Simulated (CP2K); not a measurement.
# C3H8Te (SMILES CC(C)[TeH]) at GFN2-xTB

Aim: the vertical ionisation energy of C3H8Te at GFN2-xTB, from 2 runs. 

The results are computed with CP2K 2026.2.

## 1. Starting point

C3H8Te has 12 atoms, charge 0, and is taken as a singlet. SMILES: `CC(C)[TeH]`. The shape is that of a PBE0-D4/def2-TZVP optimisation. This is one conformer, not always the lowest.

Bond lengths: C1–C2 1.516 Å, C2–C3 1.513 Å, C2–Te4 2.171 Å, C1–H5 1.092 Å, C1–H6 1.094 Å, C1–H7 1.095 Å, C2–H8 1.091 Å, C3–H9 1.093 Å, C3–H10 1.091 Å, C3–H11 1.097 Å, Te4–H12 1.659 Å. Some angles: C1–C2–C3 112.6°, C1–C2–Te4 107.5°, C3–C2–Te4 111.6°, C1–C2–H8 109.7°, C3–C2–H8 110.4°, Te4–C2–H8 104.6°, C2–C1–H5 112.2°, C2–C1–H6 111.3°, C2–C1–H7 109.8°, C2–C3–H9 111.1°.

## 2. Energy and gradient at GFN2-xTB

The input, job.inp:

```
&GLOBAL
 PROJECT_NAME job
 RUN_TYPE ENERGY_FORCE
 PRINT_LEVEL MEDIUM
&END GLOBAL

&FORCE_EVAL
 METHOD QUICKSTEP
 &DFT
  CHARGE 0
  MULTIPLICITY 1
  &QS
   METHOD XTB
   EPS_DEFAULT 1.0E-10
   &XTB
    GFN_TYPE TBLITE
    &TBLITE
     METHOD GFN2
    &END TBLITE
    CHECK_ATOMIC_CHARGES F
   &END XTB
  &END QS
  &POISSON
   PERIODIC NONE
   POISSON_SOLVER ANALYTIC
  &END POISSON
  &SCF
   SCF_GUESS ATOMIC
   EPS_SCF 1.0E-07
   MAX_SCF 150
   ADDED_MOS 2
   &DIAGONALIZATION
    ALGORITHM STANDARD
   &END DIAGONALIZATION
   &MIXING
    METHOD DIRECT_P_MIXING
    ALPHA 0.4
   &END MIXING
   &SMEAR ON
    METHOD FERMI_DIRAC
    ELECTRONIC_TEMPERATURE [K] 300
   &END SMEAR
  &END SCF
  &PRINT
   &MOMENTS
    PERIODIC F
    REFERENCE COM
    MAX_MOMENT 1
   &END MOMENTS
   &MO ON
    ENERGIES T
    OCCUPATION_NUMBERS T
    NDIGITS 6
    &EACH
     QS_SCF 0
    &END EACH
    ADD_LAST NUMERIC
   &END MO
   &HIRSHFELD OFF
   &END HIRSHFELD
  &END PRINT
 &END DFT
 &SUBSYS
  &CELL
   ABC [angstrom] 19.5 19.9 20
   PERIODIC NONE
  &END CELL
  &COORD
   C      9.892950    11.092400     8.946400
   C      9.972850     9.971800     9.964900
   C     10.507450    10.438600    11.301600
   Te     7.986150     9.116000    10.151400
   H      9.533850    10.742500     7.976100
   H      9.230350    11.892500     9.288400
   H     10.885850    11.529100     8.797600
   H     10.587150     9.159900     9.572200
   H      9.870950    11.217100    11.729000
   H     10.572050     9.623200    12.023900
   H     11.513850    10.855100    11.174000
   H      8.452450     8.007500    11.293700
  &END COORD
 &END SUBSYS
 &PRINT
  &FORCES ON
  &END FORCES
 &END PRINT
&END FORCE_EVAL
```

On the command line:

```sh
$ OMP_NUM_THREADS=1 cp2k.psmp -i job.inp > job.out 2>&1
```

The program printed:

```text
CP2K| version string:                                       CP2K version 2026.2
[...]
 GLOBAL| Method name                                                        CP2K
[...]
 GLOBAL| Run type                                                   ENERGY_FORCE
[...]
                             - Atoms:                                         12
[...]
                             - Spherical basis functions:                     29
[...]
 Number of electrons:                                                         26
[...]
  *** SCF run converged in    15 steps ***
[...]
  Fermi energy:                                                -0.22861354415074
[...]
 TB_DIPOLE| Moment [Debye]         -0.25212346      -0.25799739       0.25001374
 TB_DIPOLE| Derivative [a.u.]       0.00000000       0.00000000       0.00000000
[...]
 ENERGY| Total FORCE_EVAL ( QS ) energy [hartree]            -13.574493608277983
 FORCES| Atomic forces [hartree/bohr]
 FORCES|   Atom     x               y               z               |f|
 FORCES|      1  3.44686510E-03  3.84478458E-03  1.81282390E-04   5.16682792E-03
 FORCES|      2 -6.42484904E-04 -2.95917092E-03 -1.71864071E-03   3.48183935E-03
 FORCES|      3  3.27606746E-03  3.41654639E-03  9.90762749E-04   4.83601261E-03
 FORCES|      4 -6.53338484E-03 -2.97216178E-03  2.84394845E-03   7.72055089E-03
 FORCES|      5  5.11721958E-04 -6.33522580E-04  3.23905740E-03   3.33986572E-03
 FORCES|      6  1.35134986E-03 -2.93639604E-03 -1.54406156E-04   3.23611022E-03
 FORCES|      7 -2.21738217E-03 -8.65990831E-04 -8.00240686E-05   2.38183283E-03
 FORCES|      8  3.03701284E-03  3.07309464E-03  7.46451416E-04   4.38458064E-03
 FORCES|      9  1.25207652E-03 -1.54158486E-03 -1.84065753E-03   2.70780347E-03
 FORCES|     10 -6.53119190E-04  4.96237241E-04 -2.80247363E-03   2.92004701E-03
 FORCES|     11 -3.04541156E-03 -1.00262763E-03  6.51774579E-04   3.27178908E-03
 FORCES|     12  2.16688922E-04  2.08079179E-03 -2.05707489E-03   2.93397438E-03
 FORCES| Sum     3.93294338E-17  4.64038530E-17  1.21864324E-16
[...]
```

Run time: 1.5 s. Hardware: 1 thread of Intel Xeon Platinum 8259CL at 2.50GHz (Skylake/Cascade Lake), shared host; peak memory 0.19 GiB.

## 3. The doublet cation

The input, molecule.inp:

```
&GLOBAL
 PROJECT_NAME molecule
 RUN_TYPE ENERGY_FORCE
 PRINT_LEVEL MEDIUM
&END GLOBAL

&FORCE_EVAL
 METHOD Quickstep
 &DFT
  CHARGE 1
  MULTIPLICITY 2
  SPIN_POLARIZED T
  &QS
   METHOD XTB
   EPS_DEFAULT 1.0E-10
   &XTB
    GFN_TYPE TBLITE
    &TBLITE
     METHOD GFN2
    &END TBLITE
    CHECK_ATOMIC_CHARGES F
   &END XTB
  &END QS
  &POISSON
   PERIODIC NONE
   POISSON_SOLVER ANALYTIC
  &END POISSON
  &SCF
   SCF_GUESS ATOMIC
   EPS_SCF 1.0E-07
   MAX_SCF 150
   ADDED_MOS 8
   &DIAGONALIZATION
    ALGORITHM STANDARD
   &END DIAGONALIZATION
   &MIXING
    METHOD DIRECT_P_MIXING
    ALPHA 0.4
   &END MIXING
   &SMEAR ON
    METHOD FERMI_DIRAC
    ELECTRONIC_TEMPERATURE [K] 300
   &END SMEAR
  &END SCF
  &PRINT
   &MOMENTS
    PERIODIC F
    REFERENCE COM
    MAX_MOMENT 1
   &END MOMENTS
   &MO ON
    ENERGIES T
    OCCUPATION_NUMBERS T
    NDIGITS 6
    &EACH
     QS_SCF 0
    &END EACH
    ADD_LAST NUMERIC
   &END MO
   &HIRSHFELD OFF
   &END HIRSHFELD
  &END PRINT
 &END DFT
 &SUBSYS
  &CELL
   ABC [angstrom] 19.5 19.9 20
   PERIODIC NONE
  &END CELL
  &COORD
   C      9.892950    11.092400     8.946400
   C      9.972850     9.971800     9.964900
   C     10.507450    10.438600    11.301600
   Te     7.986150     9.116000    10.151400
   H      9.533850    10.742500     7.976100
   H      9.230350    11.892500     9.288400
   H     10.885850    11.529100     8.797600
   H     10.587150     9.159900     9.572200
   H      9.870950    11.217100    11.729000
   H     10.572050     9.623200    12.023900
   H     11.513850    10.855100    11.174000
   H      8.452450     8.007500    11.293700
  &END COORD
 &END SUBSYS
 &PRINT
  &FORCES ON
  &END FORCES
 &END PRINT
&END FORCE_EVAL
```

On the command line:

```sh
$ OMP_NUM_THREADS=1 cp2k.psmp molecule.inp > molecule.out
```

The program printed:

```text
CP2K| version string:                                       CP2K version 2026.2
[...]
 GLOBAL| Method name                                                        CP2K
[...]
 GLOBAL| Run type                                                   ENERGY_FORCE
[...]
                             - Atoms:                                         12
[...]
                             - Spherical basis functions:                     29
[...]
 Number of electrons:                                                         13
[...]
  *** SCF run converged in    37 steps ***
[...]
  Fermi energy:                                                -0.61010322333568
[...]
 TB_DIPOLE| Moment [Debye]          4.32093490       0.93286063       0.94654368
 TB_DIPOLE| Derivative [a.u.]       0.00000000       0.00000000       0.00000000
[...]
 ENERGY| Total FORCE_EVAL ( QS ) energy [hartree]            -13.095068673355366
 FORCES| Atomic forces [hartree/bohr]
 FORCES|   Atom     x               y               z               |f|
 FORCES|      1  1.82147738E-03  4.94958618E-03 -4.11645501E-03   6.69039499E-03
 FORCES|      2  6.47089476E-03  1.23567518E-02 -4.98934024E-03   1.48140241E-02
 FORCES|      3  1.43050264E-03  8.88304853E-04  8.87025865E-03   9.02867165E-03
 FORCES|      4 -8.29656585E-03 -1.23978512E-02  6.94008353E-03   1.64530994E-02
 FORCES|      5  7.16341153E-04 -1.66147001E-04  2.39893507E-04   7.73497491E-04
 FORCES|      6  1.94881147E-03 -3.55870101E-04 -2.13061799E-04   1.99246205E-03
 FORCES|      7 -3.22346655E-03 -1.84119131E-03  5.38428957E-04   3.75108354E-03
 FORCES|      8  2.74398133E-03 -5.03253664E-03 -1.09665729E-03   5.83596742E-03
 FORCES|      9  2.00738652E-03 -1.80862320E-04 -1.19252139E-03   2.34188366E-03
 FORCES|     10  1.52068645E-03 -1.08456086E-04  3.41321503E-04   1.56229011E-03
 FORCES|     11 -4.58691801E-03 -2.47197672E-03 -1.10599631E-03   5.32669819E-03
 FORCES|     12 -2.55313129E-03  4.36024858E-03 -4.21595412E-03   6.58061670E-03
 FORCES| Sum    -1.83013327E-16 -1.37043155E-16 -7.80625564E-17
[...]
```

Wall time 1.7 s (1 thread of Intel Xeon Platinum 8259CL at 2.50GHz (Skylake/Cascade Lake), shared host); peak memory 0.19 GiB.

## 4. Outcome

At GFN2-xTB:

```
                                                 quantity         value
                             singlet C3H8Te: total energy  -13.57449 Eh
singlet C3H8Te: dipole moment (from atomic charges alone)        0.44 D
                              singlet C3H8Te: HOMO energy      -9.60 eV
                              singlet C3H8Te: LUMO energy      -5.32 eV
                            singlet C3H8Te: HOMO–LUMO gap       4.27 eV
                 singlet C3H8Te: largest force on an atom    0.397 eV/Å
                             doublet cation: total energy  -13.09507 Eh
       doublet cation: HOMO energy (highest over α and β)     -16.84 eV
        doublet cation: LUMO energy (lowest over α and β)     -16.37 eV
                 doublet cation: largest force on an atom    0.846 eV/Å
       vertical ionisation energy (to the doublet cation)     13.046 eV
```

**Reading.** The vertical ionisation energy comes to 13.05 eV (301 kcal/mol). The largest force (singlet C3H8Te) is 0.40 eV/Å: the shape isn't a stationary point for this species at this level. xTB total energies overstate such differences by several eV unless an empirical shift is taken off; none is applied here. The dipole (singlet C3H8Te) comes from point charges on the atoms alone, without atomic dipoles, so it is partial.
